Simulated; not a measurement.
# La2YbAs3: a trial structure relaxed, part 3 of 3

Where does this trial cell of La2YbAs3 go when cell and atoms are let free?

DFT PBE, scalar-relativistic, plane waves, PAW. Earlier steps stand in the parts before.

**4. Spin check on a coarse mesh**

input.yaml reads:

```yaml
crystal:
  lattice:
    - [7.1380550801, 0.0, 0.0]
    - [-3.5690275401, 6.181737033, 0.0]
    - [0.0, 0.0, 4.3482674658]
  atoms:
    - { symbol: La, position: [0.3333333333, 0.6666666667, 0.0] }
    - { symbol: La, position: [0.6666666667, 0.3333333333, 0.0] }
    - { symbol: Yb, position: [0.0, 0.0, 0.0], spin: 1.0 }
    - { symbol: As, position: [0.5, 0.0, 0.5] }
    - { symbol: As, position: [0.5, 0.5, 0.5] }
    - { symbol: As, position: [0.0, 0.5, 0.5] }
basis:
  ecutwfc: 420
kpoints:
  mp_grid: { grid: [3, 3, 4] }
hamiltonian:
  xc: pbe
scf:
  occupations: { method: gaussian, width: 0.1 }
  lower_state_search: "off"
output:
  forces: true
  stress: true
  eigenvalues: true
  populations: true
magnetization:
  spin_polarized: true
```

Started as:

```
$ dft run input.yaml --threads 1 --pin off --max-ram 2048MiB --backend cpu --events-out ev --progress --plain --runs-dir out
```

What it wrote, shortened:

```text
[...]
SCF converged after 24 iterations
Magnetization: -0.0000 μB (45.5000 up, 45.5000 down)
Absolute magnetization: 0.0000 μB (∫|ρ↑−ρ↓|, with the PAW one-centre terms)
Spin contamination: 0.0000 ħ² per cell (⟨S²⟩ above its minimum at these occupations)
[...]
       -0.000000       0.023795       0.000000
        0.000000       0.000000       0.044767
  P = ⅓ Tr σ = 0.0308 GPa (0.308 kbar)
--- Band table (eV; the first three rows and the last of 18) ---
[...]
--- Löwdin populations: 6 sites ---
  site symbol       q [e]    m [muB]
     0     La     10.8483     0.0000
     1     La     10.8483     0.0000
     2     Yb     23.6298    -0.0000
     3     As     15.1787    -0.0000
     4     As     15.1787    -0.0000
     5     As     15.1787    -0.0000
  spilling = 0.001512 (of n_electrons = 91.000000)
```

It took 38 s on 1 thread of Arm Neoverse V1, shared host; peak memory 0.61 GiB.

Per atom:

```
atom  Löwdin electrons
 La1             10.85
 La2             10.85
 Yb3             23.63
 As4             15.18
 As5             15.18
 As6             15.18
```

The same cell is solved with trial moments on Yb. The largest site moment that stays is 0.00 μB and the cell's total 0.00 μB. The workflow keeps spin only above 0.25 μB on a site, so the next run goes without spin.

**5. Final relaxation**

The end of the coarse run is made exact in the group found at a tolerance of 0.06 Å and reduced to its primitive cell.

input.yaml reads:

```yaml
crystal:
  lattice:
    - [7.1380550801, 0.0, 0.0]
    - [-3.5690275401, 6.181737033, 0.0]
    - [0.0, 0.0, 4.3482674658]
  atoms:
    - { symbol: La, position: [0.3333333333, 0.6666666667, 0.0] }
    - { symbol: La, position: [0.6666666667, 0.3333333333, 0.0] }
    - { symbol: Yb, position: [0.0, 0.0, 0.0] }
    - { symbol: As, position: [0.5, 0.0, 0.5] }
    - { symbol: As, position: [0.5, 0.5, 0.5] }
    - { symbol: As, position: [0.0, 0.5, 0.5] }
basis:
  ecutwfc: 420
kpoints:
  mp_grid: { grid: [6, 6, 10] }
hamiltonian:
  xc: pbe
scf:
  occupations: { method: gaussian, width: 0.1 }
output:
  forces: true
  stress: true
  eigenvalues: true
  write_density: true
  write_potential: true
  elf: true
  volumetric_format: npy
relax:
  adjacent_minimum: "off"
  f_tol: 0.01
  max_steps: 80
  cell: { stress_tol: 0.05 }
```

Started as:

```
$ dft run input.yaml --threads 1 --pin off --max-ram 2048MiB --backend cpu --events-out ev --progress --plain --runs-dir out
```

What it wrote:

```text
Warning: RAYON_NUM_THREADS=1 ignored (pool sized by the plan → 1); use --threads N
[... 10 set-up lines as earlier in the session ...]
Crystal: 6 atoms, lattice volume = 191.870 Å³
Basis set: ecut = 420 eV, 3717 PW (Γ), exchange–correlation on 96×96×60 points (8 copies of the dense FFT grid, shifted against one another)
Bands: 55, of which v1, the nominal top of the filled ones, is band 46 counted from 1 (45 counted from 0)
[... 1 set-up line as earlier in the session ...]
Space group: P6/mmm (ITA 191), of the structure as read, at distance tolerance 5.8e-5 Å
k-points: 42 of 360
[... 10 set-up lines as earlier in the session ...]
SCF iter   1: F=—  HF=-40868.056803 eV  |F-HF|=—  |Δ(HF+E_count)|=         —  Δρ=3.16e-3  dr2=2.68e-2  ethr=1.77e-3  ⟨swp⟩=8.9  Hψ=9951  notcnv=0
preconditioner: auto → Kerker (q_TF=auto, 2.409 Å⁻¹)  [metal: Δε(μ)=0.037 eV  Ē_g=7.597 eV  σ=0.100 eV  W_gap=0.20  n_scr=44 (ndim 8)  ℏωp=18.8 eV  f_vac=0.000  D(μ)=4.07/eV (n_scr^D=26)]
SCF iter   2: F=—  HF=-40868.049669 eV  |F-HF|=—  |Δ(HF+E_count)|=   7.13e-3  Δρ=2.00e-3  dr2=1.37e-2  ethr=2.95e-5  ⟨swp⟩=2.0  Hψ=4452  notcnv=0  defer=1
SCF iter   3: F=—  HF=-40868.045574 eV  |F-HF|=—  |Δ(HF+E_count)|=   4.09e-3  Δρ=5.67e-4  dr2=1.16e-3  ethr=1.50e-5  ⟨swp⟩=2.0  Hψ=3349  notcnv=0  defer=1
SCF iter   4: F=—  HF=-40868.045272 eV  |F-HF|=—  |Δ(HF+E_count)|=   3.02e-4  Δρ=2.76e-4  dr2=4.64e-4  ethr=1.28e-6  ⟨swp⟩=2.1  Hψ=3473  notcnv=0  defer=1
SCF iter   5: F=—  HF=-40868.045203 eV  |F-HF|=—  |Δ(HF+E_count)|=   6.86e-5  Δρ=1.15e-4  dr2=8.20e-5  ethr=5.09e-7  ⟨swp⟩=2.0  Hψ=3889  notcnv=0  defer=1
SCF iter   6: F=—  HF=-40868.045221 eV  |F-HF|=—  |Δ(HF+E_count)|=   1.72e-5  Δρ=6.71e-5  dr2=2.40e-5  ethr=9.02e-8  ⟨swp⟩=2.0  Hψ=3959  notcnv=0  defer=6
SCF iter   7: F=—  HF=-40868.045220 eV  |F-HF|=—  |Δ(HF+E_count)|=   1.08e-6  Δρ=1.84e-5  dr2=1.75e-6  ethr=2.64e-8  ⟨swp⟩=2.3  Hψ=3984  notcnv=0  defer=13
SCF iter   8: F=—  HF=-40868.045220 eV  |F-HF|=—  |Δ(HF+E_count)|=   3.48e-9  Δρ=1.03e-5  dr2=4.43e-7  ethr=1.92e-9  ⟨swp⟩=2.2  Hψ=3667  notcnv=0  defer=17
SCF iter   9: F=—  HF=-40868.045220 eV  |F-HF|=—  |Δ(HF+E_count)|=   5.69e-8  Δρ=3.96e-6  dr2=5.80e-8  ethr=1.10e-10  ⟨swp⟩=21.5  Hψ=23385  notcnv=0
SCF iter  10: F=-40868.045220 eV  HF=-40868.045220 eV  |F-HF|=7.39e-9  |Δ(HF+E_count)|=   5.96e-9  Δρ=9.95e-7  dr2=2.48e-9  ethr=6.38e-11  ⟨swp⟩=10.4  Hψ=16772  notcnv=0
SCF 1 converged in 10 iterations: F = -40868.045220 eV  dr2 = 2.48e-9
relax step   1: F+E_penalty+E_count = -40868.04521955 eV  Δ(F+E_penalty+E_count) = +0.000e0 eV  max|allowed force component| = 1.311e-17 eV/Å  Δτ_max = 0.0000 Å  P = +0.039 GPa  Ω = 191.870 Å³  (10 SCF iters, dr2 threshold 1.00e-7 eV, accepted)
Crystal: 6 atoms, lattice volume = 192.208 Å³
Basis set: ecut = 420 eV, 3699 PW (Γ), exchange–correlation on 96×96×60 points (8 copies of the dense FFT grid, shifted against one another)
[... 2 set-up lines as earlier in the session ...]
iter 1 solved again at ethr=1.28e-5 eV; its pass at ethr=3.10e-3 eV (dr2=1.17e-2 eV) is discarded
SCF iter   1: F=—  HF=-40868.057147 eV  |F-HF|=—  |Δ(HF+E_count)|=         —  Δρ=1.57e-3  dr2=1.16e-2  ethr=1.28e-5  ⟨swp⟩=2.1  Hψ=16696  notcnv=0
preconditioner: auto → Kerker (q_TF=auto, 2.409 Å⁻¹)  [metal: Δε(μ)=0.006 eV  Ē_g=7.634 eV  σ=0.100 eV  W_gap=0.03  n_scr=44 (ndim 8)  ℏωp=18.7 eV  f_vac=0.000  D(μ)=3.70/eV (n_scr^D=26)]
SCF iter   2: F=—  HF=-40868.055961 eV  |F-HF|=—  |Δ(HF+E_count)|=   1.19e-3  Δρ=9.63e-4  dr2=5.10e-3  ethr=1.27e-5  ⟨swp⟩=1.1  Hψ=2318  notcnv=0
SCF iter   3: F=—  HF=-40868.055108 eV  |F-HF|=—  |Δ(HF+E_count)|=   8.54e-4  Δρ=2.02e-4  dr2=1.34e-4  ethr=5.61e-6  ⟨swp⟩=2.0  Hψ=3499  notcnv=0
SCF iter   4: F=—  HF=-40868.055133 eV  |F-HF|=—  |Δ(HF+E_count)|=   2.54e-5  Δρ=1.00e-4  dr2=3.19e-5  ethr=1.47e-7  ⟨swp⟩=2.1  Hψ=4189  notcnv=0
SCF iter   5: F=—  HF=-40868.055131 eV  |F-HF|=—  |Δ(HF+E_count)|=   2.33e-6  Δρ=3.52e-5  dr2=4.51e-6  ethr=3.50e-8  ⟨swp⟩=2.1  Hψ=4020  notcnv=0
SCF iter   6: F=—  HF=-40868.055130 eV  |F-HF|=—  |Δ(HF+E_count)|=   1.01e-6  Δρ=1.45e-5  dr2=7.64e-7  ethr=4.95e-9  ⟨swp⟩=2.5  Hψ=4634  notcnv=0
SCF iter   7: F=-40868.055130 eV  HF=-40868.055130 eV  |F-HF|=3.52e-8  |Δ(HF+E_count)|=   2.84e-9  Δρ=5.84e-6  dr2=1.33e-7  ethr=6.59e-10  ⟨swp⟩=20.4  Hψ=28937  notcnv=0
SCF 2 converged in 7 iterations: F = -40868.055130 eV  dr2 = 1.33e-7
relax step   2: F+E_penalty+E_count = -40868.05512974 eV  Δ(F+E_penalty+E_count) = -9.910e-3 eV  max|allowed force component| = 9.734e-18 eV/Å  Δτ_max = 0.0000 Å  P = +0.341 GPa  Ω = 192.208 Å³  energy of the carried Pulay correction = -5.632e-5 eV  (7 SCF iters, dr2 threshold 6.00e-7 eV, accepted)
Crystal: 6 atoms, lattice volume = 194.410 Å³
Basis set: ecut = 420 eV, 3735 PW (Γ), exchange–correlation on 96×96×60 points (8 copies of the dense FFT grid, shifted against one another)
iter 1 solved again at ethr=4.40e-6 eV; its pass at ethr=3.10e-3 eV (dr2=4.01e-3 eV) is discarded
SCF iter   1: F=—  HF=-40868.058874 eV  |F-HF|=—  |Δ(HF+E_count)|=         —  Δρ=8.80e-4  dr2=3.75e-3  ethr=4.40e-6  ⟨swp⟩=3.0  Hψ=17826  notcnv=0
preconditioner: auto → Kerker (q_TF=auto, 2.404 Å⁻¹)  [metal: Δε(μ)=0.020 eV  Ē_g=7.631 eV  σ=0.100 eV  W_gap=0.11  n_scr=44 (ndim 8)  ℏωp=18.6 eV  f_vac=0.000  D(μ)=3.28/eV (n_scr^D=14)]
SCF iter   2: F=—  HF=-40868.058185 eV  |F-HF|=—  |Δ(HF+E_count)|=   6.88e-4  Δρ=5.28e-4  dr2=1.51e-3  ethr=4.12e-6  ⟨swp⟩=2.0  Hψ=2670  notcnv=0
SCF iter   3: F=—  HF=-40868.057820 eV  |F-HF|=—  |Δ(HF+E_count)|=   3.66e-4  Δρ=1.53e-4  dr2=1.61e-4  ethr=1.66e-6  ⟨swp⟩=2.0  Hψ=3458  notcnv=0
SCF iter   4: F=—  HF=-40868.057836 eV  |F-HF|=—  |Δ(HF+E_count)|=   1.56e-5  Δρ=7.70e-5  dr2=5.19e-5  ethr=1.77e-7  ⟨swp⟩=2.2  Hψ=3804  notcnv=0
SCF iter   5: F=—  HF=-40868.057826 eV  |F-HF|=—  |Δ(HF+E_count)|=   9.24e-6  Δρ=2.92e-5  dr2=5.00e-6  ethr=5.71e-8  ⟨swp⟩=2.1  Hψ=3371  notcnv=0
SCF iter   6: F=—  HF=-40868.057826 eV  |F-HF|=—  |Δ(HF+E_count)|=   4.57e-7  Δρ=1.67e-5  dr2=1.04e-6  ethr=5.49e-9  ⟨swp⟩=2.7  Hψ=5034  notcnv=0
SCF iter   7: F=-40868.057826 eV  HF=-40868.057826 eV  |F-HF|=3.66e-8  |Δ(HF+E_count)|=   2.02e-7  Δρ=6.03e-6  dr2=1.01e-7  ethr=4.40e-10  ⟨swp⟩=21.8  Hψ=30746  notcnv=0
SCF 3 converged in 7 iterations: F = -40868.057826 eV  dr2 = 1.01e-7
relax step   3: F+E_penalty+E_count = -40868.05782562 eV  Δ(F+E_penalty+E_count) = -2.696e-3 eV  max|allowed force component| = 1.012e-17 eV/Å  Δτ_max = 0.0000 Å  P = +0.007 GPa  Ω = 194.410 Å³  energy of the carried Pulay correction = -3.963e-4 eV  (7 SCF iters, dr2 threshold 4.01e-7 eV, accepted)
Basis set: ecut = 420 eV, 3735 PW (Γ), exchange–correlation on 100×100×60 points (8 copies of the dense FFT grid, shifted against one another)
Initial wavefunctions: pseudopotential atomic-orbital guess (no wavefunctions were taken with the density)
iter 1 solved again at ethr=5.60e-7 eV; its pass at ethr=3.10e-3 eV (dr2=5.10e-4 eV) is discarded
SCF iter   1: F=—  HF=-40868.058307 eV  |F-HF|=—  |Δ(HF+E_count)|=         —  Δρ=1.93e-5  dr2=1.87e-7  ethr=5.60e-7  ⟨swp⟩=3.4  Hψ=16594  notcnv=0
eigensolver tolerance schedule: the retry pair's looser diagonalisation over-reported the residual by 2721.70 of it (diagonalisation noise at 0.97 of the residual, at the tolerance the schedule requests for it); recorded, not acted on — ethr = c·dr2/N_el stays at c = 1.0e-1
preconditioner: auto → Kerker (q_TF=auto, 2.404 Å⁻¹)  [metal: Δε(μ)=0.018 eV  Ē_g=7.623 eV  σ=0.100 eV  W_gap=0.10  n_scr=44 (ndim 8)  ℏωp=18.6 eV  f_vac=0.000  D(μ)=3.32/eV (n_scr^D=14)]
SCF iter   2: F=—  HF=-40868.058281 eV  |F-HF|=—  |Δ(HF+E_count)|=   2.53e-5  Δρ=1.31e-5  dr2=2.16e-7  ethr=2.06e-10  ⟨swp⟩=3.5  Hψ=6330  notcnv=0
SCF iter   3: F=—  HF=-40868.058282 eV  |F-HF|=—  |Δ(HF+E_count)|=   7.09e-7  Δρ=3.19e-6  dr2=4.54e-8  ethr=2.06e-10  ⟨swp⟩=2.0  Hψ=3589  notcnv=0
SCF iter   4: F=—  HF=-40868.058282 eV  |F-HF|=—  |Δ(HF+E_count)|=   1.12e-8  Δρ=1.56e-6  dr2=1.15e-8  ethr=4.98e-11  ⟨swp⟩=2.0  Hψ=2352  notcnv=0
SCF iter   5: F=—  HF=-40868.058282 eV  |F-HF|=—  |Δ(HF+E_count)|=   1.26e-9  Δρ=6.30e-7  dr2=2.79e-9  ethr=1.27e-11  ⟨swp⟩=2.0  Hψ=4152  notcnv=0
SCF iter   6: F=—  HF=-40868.058282 eV  |F-HF|=—  |Δ(HF+E_count)|=  6.40e-10  Δρ=3.57e-7  dr2=6.31e-10  ethr=3.06e-12  ⟨swp⟩=2.0  Hψ=4221  notcnv=0
SCF iter   7: F=—  HF=-40868.058282 eV  |F-HF|=—  |Δ(HF+E_count)|=  5.09e-11  Δρ=2.07e-7  dr2=1.40e-10  ethr=1.00e-12  ⟨swp⟩=2.1  Hψ=4129  notcnv=0
SCF iter   8: F=-40868.058282 eV  HF=-40868.058282 eV  |F-HF|=1.46e-11  |Δ(HF+E_count)|=  1.46e-11  Δρ=6.53e-8  dr2=1.20e-11  ethr=1.00e-12  ⟨swp⟩=17.6  Hψ=16215  notcnv=0
SCF 4 converged in 8 iterations: F = -40868.058282 eV  dr2 = 1.20e-11
relax step   4: F+E_penalty+E_count = -40868.05828204 eV  Δ(F+E_penalty+E_count) = -4.564e-4 eV  max|allowed force component| = 8.577e-18 eV/Å  Δτ_max = 0.0000 Å  P = +0.009 GPa  Ω = 194.410 Å³  stress off target by 2.52e-2 GPa  SCF on the basis re-selected at this cell (its energy is not comparable with the rows above)  (8 SCF iters)
basis re-selected at this cell: Δ(F+E_penalty+E_count) = -4.564e-4 eV, ΔP = +0.002 GPa vs the last step (what re-selecting the basis moved, of the pressure what is left beyond the Pulay correction that the steps carried, after the strain that the cell walked since its last selection, with what the two solves' SCF thresholds leave and, on support functions, any second-order correction that the steps lacked; it is no measure of the basis error at this ecutwfc). The dense FFT grid was sized anew with the basis: this SCF ran on 50×50×30 points, the steps before it on 48×48×30, so part of this shift can come from that change (see relax.cell in the input reference). This SCF's stress stands 2.52e-2 GPa from its target on what of the cell is left free (relax.cell.stress_tol is 5.00e-2 GPa) and its largest allowed force component is 8.58e-18 eV/Å (relax.f_tol is 1.00e-2 eV/Å): within both
SCF converged after 8 iterations
Free energy (F): -40868.058282 eV
Harris-Foulkes:  -40868.058282 eV  (|F-HF|=1.46e-11)
Internal energy: -40868.041698 eV  (E = F + TS)
E sigma→0 (E₀):  -40868.049990 eV
Entropy (-TS):   -0.016584 eV (-2.764 meV/atom)
Fermi energy:    8.871520 eV
--- Per-component energies (eV) ---
  E_band       = -891.106363
  E_kinetic    = 1039.610483
  E_local      = -13368.833815  (includes V_loc(G=0)·N_el)
  E_nonlocal   = -1255.628182
  E_hartree    = 6375.498886
  E_xc         = -676.133824
  E_vxc        = -731.506434  (∫ρ·V_xc dr)
  E_paw        = -23699.996684  (= ΣΔE_a)
  E_vpaw       = 674.253497  (= ΣTr[D̂ρ^β])
  E_aug_tail   = 0.000023  (compensation charges beyond the density's cutoff)
  E_ewald      = -9282.558584
  E_smearing   = -0.016584  (= −TS)
  E_closure    = -0.000000  (closes the sum)
  Σ components = -40868.058282   (vs F -40868.058282, Δ=0.00e0)
--- Forces (eV/Å), atoms counted from 1 ---
  atom   1  La     0.00000000    -0.00000000     0.00000000
  atom   2  La    -0.00000000     0.00000000     0.00000000
  atom   3  Yb     0.00000000    -0.00000000     0.00000000
  atom   4  As     0.00000000     0.00000000     0.00000000
  atom   5  As    -0.00000000    -0.00000000     0.00000000
  atom   6  As     0.00000000     0.00000000     0.00000000
  max |Σ_I F_I| component: 1.16e-18 eV/Å
--- Stress (GPa, compression-positive) ---
        0.000826      -0.000000       0.000000
       -0.000000       0.000826       0.000000
        0.000000       0.000000       0.025231
  P = ⅓ Tr σ = 0.0090 GPa (0.090 kbar)
--- Band table (eV; the first three rows and the last of 42) ---
  k-point 0: bands = ["-43.0681", "-25.9238", "-25.9202", "-25.9202", "-25.9022", "-25.9022", "-25.8982", "-25.8659", "-25.8659", "-25.8653", "-25.8099", "-25.8076", "-25.8076", "-25.7918", "-25.7888", "-25.7888", "-23.0447", "-23.0136", "-15.5348", "-15.5113", "-15.5113", "-7.1676", "-7.1676", "-6.8024", "-6.8024", "-6.7757", "-6.6573", "-1.6011", "-0.0759", "-0.0759", "5.0506", "6.3902", "6.3902", "7.1861", "7.1861", "7.1907", "8.5610", "8.5772", "8.5914", "8.5914", "8.5983", "8.6166", "8.6166", "8.8009", "9.2519", "9.2519", "9.3936", "9.4723", "10.7899", "10.7899", "11.1098", "11.1098", "11.1687", "11.2542", "11.2542"]
  k-point 1: bands = ["-43.0680", "-25.9236", "-25.9202", "-25.9202", "-25.9022", "-25.9022", "-25.8982", "-25.8659", "-25.8659", "-25.8653", "-25.8104", "-25.8077", "-25.8077", "-25.7917", "-25.7888", "-25.7888", "-23.0431", "-23.0110", "-15.5381", "-15.5110", "-15.5110", "-7.1535", "-7.1535", "-6.8403", "-6.7966", "-6.7966", "-6.6963", "-1.4769", "-0.1362", "-0.1362", "5.2255", "6.3810", "6.3810", "7.1539", "7.1958", "7.1958", "8.4554", "8.5801", "8.5924", "8.5924", "8.5985", "8.6153", "8.6153", "8.6349", "9.0653", "9.0653", "9.5145", "9.6928", "10.8758", "10.8758", "11.1627", "11.1627", "11.1930", "11.3037", "11.3037"]
  k-point 2: bands = ["-43.0679", "-25.9231", "-25.9202", "-25.9202", "-25.9022", "-25.9022", "-25.8982", "-25.8659", "-25.8659", "-25.8654", "-25.8119", "-25.8078", "-25.8078", "-25.7915", "-25.7886", "-25.7886", "-23.0389", "-23.0043", "-15.5469", "-15.5103", "-15.5103", "-7.1159", "-7.1159", "-6.9994", "-6.7958", "-6.7815", "-6.7815", "-1.1515", "-0.2914", "-0.2914", "5.7118", "6.3357", "6.3357", "6.8203", "7.2282", "7.2282", "8.4226", "8.5871", "8.5937", "8.5937", "8.5988", "8.6051", "8.6121", "8.6121", "8.7836", "8.7836", "9.6356", "10.1998", "11.0476", "11.0476", "11.1373", "11.1373", "11.2319", "11.3121", "11.3121"]
  k-point 41: bands = ["-43.0675", "-25.9210", "-25.9210", "-25.9201", "-25.9022", "-25.9002", "-25.9002", "-25.8660", "-25.8657", "-25.8657", "-25.8119", "-25.8119", "-25.8081", "-25.7897", "-25.7897", "-25.7883", "-23.0073", "-23.0073", "-15.5699", "-15.5082", "-15.5082", "-7.2085", "-7.2085", "-7.0377", "-6.8790", "-6.8790", "-6.7158", "-0.7086", "-0.4617", "-0.4617", "6.4839", "6.4839", "6.9116", "7.0161", "7.0161", "7.2891", "7.5428", "8.3078", "8.5388", "8.5388", "8.5886", "8.6002", "8.6130", "8.6130", "8.6195", "8.7098", "8.7098", "10.3338", "10.3338", "11.3050", "11.3050", "11.3553", "11.3553", "11.6169", "11.6720"]
--- Relaxed structure (3 steps of the walk, 3 accepted, 1 SCFs on fresh bases) ---
  F+E_penalty+E_count = -40868.05828204 eV   max|allowed force component| = 8.577e-18 eV/Å   (the final SCF, on the basis selected at the relaxed cell)
  cell:  # Å, volume = 194.4104 Å³
    - [7.241489418004221, 2.928576028912686e-11, 0.0]
    - [-3.620744709027473, 6.271313797213203, 0.0]
    - [0.0, 0.0, 4.280880963075791]
  atoms:
    - { symbol: La, position: [0.3333333333333333, 0.6666666666666669, 0.0] }
    - { symbol: La, position: [0.6666666666666669, 0.3333333333333333, 0.0] }
    - { symbol: Yb, position: [2.3010173455423766e-35, -5.408881611269832e-37, 0.0] }
    - { symbol: As, position: [0.5, 0.0, 0.5] }
    - { symbol: As, position: [0.5, 0.49999999999999994, 0.5] }
    - { symbol: As, position: [-5.551115123125783e-17, 0.5, 0.5] }
```

Run time: 3.1 min. Hardware: 1 thread of Arm Neoverse V1, shared host; peak memory 0.68 GiB.

The steps of the relaxation:

```
step  E - E(step 1) (eV/cell)  largest force component (eV/Å)  pressure (GPa)  volume (Å³)
   1                   0.0000                          0.0000            0.04       191.87
   2                  -0.0099                          0.0000            0.34       192.21
   3                  -0.0126                          0.0000            0.01       194.41
   4                  -0.0131                          0.0000            0.01       194.41
```

Step 1 is the start. Step 4 repeats the geometry before it on a plane-wave basis chosen anew for that cell, so its energy need not be comparable with the rows above.

|  | before | after | change |
| --- | --- | --- | --- |
| a (Å) | 7.138 | 7.241 | +1.4 % |
| b (Å) | 7.138 | 7.241 | +1.4 % |
| c (Å) | 4.348 | 4.281 | -1.5 % |
| volume (Å³/atom) | 31.98 | 32.40 | +1.3 % |
| shortest distance (Å) | 2.995 | 2.992 | -0.1 % |
| space group (0.01 Å) | P6/mmm | P6/mmm | same |

The run keeps the 24 symmetry operations of the start, so it could not have lowered the symmetry.

Density in a lattice plane of the grid's cell (edges 7.24 and 7.24 Å, at 0.000 of the third edge), which holds La and Yb.

Ten even steps from '0' (0.04 e/Å³) to '9' (41.56 e/Å³):
```
410000000000000000000025
000000000000000000000011
000000000000000000000000
000000000000000000000000
000000000000000000000000
000000000000000000000000
000000000000000000000000
000000000000000000000000
000000000000000000000000
000000000000000000000000
000000000000000000000000
000000000000000000000000
000000000000000000000000
000000000000000000000000
000000000000000000000000
000000000000000000000000
000000000000000000000000
011000000000000000000000
452000000000000000000001
961000000000000000000016
```
Columns run along the first of these edges and rows up along the second, over one cell in 24 and 20 even steps from the bottom left corner. Atoms in the plane (fractional): La at (0.33, 0.67), La at (0.67, 0.33), Yb at (0.00, 1.00).

ELF in the same plane.

Values, 12 rows by 12 columns:
```
0.78 0.33 0.07 0.14 0.08 0.08 0.08 0.08 0.14 0.07 0.33 0.78
0.16 0.07 0.09 0.09 0.47 0.65 0.48 0.08 0.09 0.07 0.15 0.33
0.14 0.14 0.09 0.79 0.72 0.74 0.79 0.09 0.14 0.14 0.07 0.07
0.20 0.08 0.47 0.72 0.01 0.71 0.48 0.08 0.20 0.14 0.09 0.14
0.15 0.08 0.65 0.74 0.71 0.62 0.09 0.14 0.08 0.09 0.08 0.08
0.14 0.08 0.48 0.79 0.48 0.09 0.13 0.09 0.48 0.79 0.48 0.08
0.15 0.08 0.08 0.09 0.08 0.14 0.09 0.62 0.71 0.74 0.65 0.08
0.20 0.14 0.09 0.14 0.20 0.08 0.48 0.71 0.01 0.72 0.47 0.08
0.14 0.07 0.07 0.14 0.14 0.09 0.79 0.74 0.72 0.79 0.09 0.14
0.16 0.33 0.15 0.07 0.09 0.08 0.48 0.65 0.47 0.09 0.09 0.07
0.78 0.78 0.33 0.07 0.14 0.08 0.08 0.08 0.08 0.14 0.07 0.33
0.62 0.78 0.16 0.14 0.20 0.15 0.14 0.15 0.20 0.14 0.16 0.78
```
Columns run along the first of these edges and rows up along the second, over one cell in 12 and 12 even steps from the bottom left corner. Atoms in the plane (fractional): La at (0.33, 0.67), La at (0.67, 0.33), Yb at (0.00, 1.00).

Both are smooth fields of the valence electrons: close to the nuclei they are not physical.

Outside the cores ELF peaks at 0.77 beside As, off the lines to its neighbours, 1.2 Å from As.

**6. What came out**

What follows sums up all 3 parts. Changes of volume or cell count from the first structure of part 1.

| quantity | value |
| --- | --- |
| symmetry at the end (tolerance 0.05 Å) | space group P6/mmm (No. 191) |
| conventional cell | a = 7.241 Å, b = 7.241 Å, c = 4.281 Å, α = 90.00°, β = 90.00°, γ = 120.00° |
| volume | 32.40 Å³/atom |
| energy over the elements | -0.74 eV/atom |
| gap on the mesh | none (metal) |

The space group P6/mmm (No. 191) is kept, and the volume per atom grows by 36.0 % from the first guess. A negative formation energy is needed for stability but isn't enough; other structures and compounds were not set against it here. No finished test with a distortion of lower symmetry is shown, so the end may be a saddle point. Spin-orbit coupling is left out for La, Yb. Where the f shell of Ce or Yb is open, it has no Hubbard U here, which places its levels poorly. Other magnetic orders were not searched.
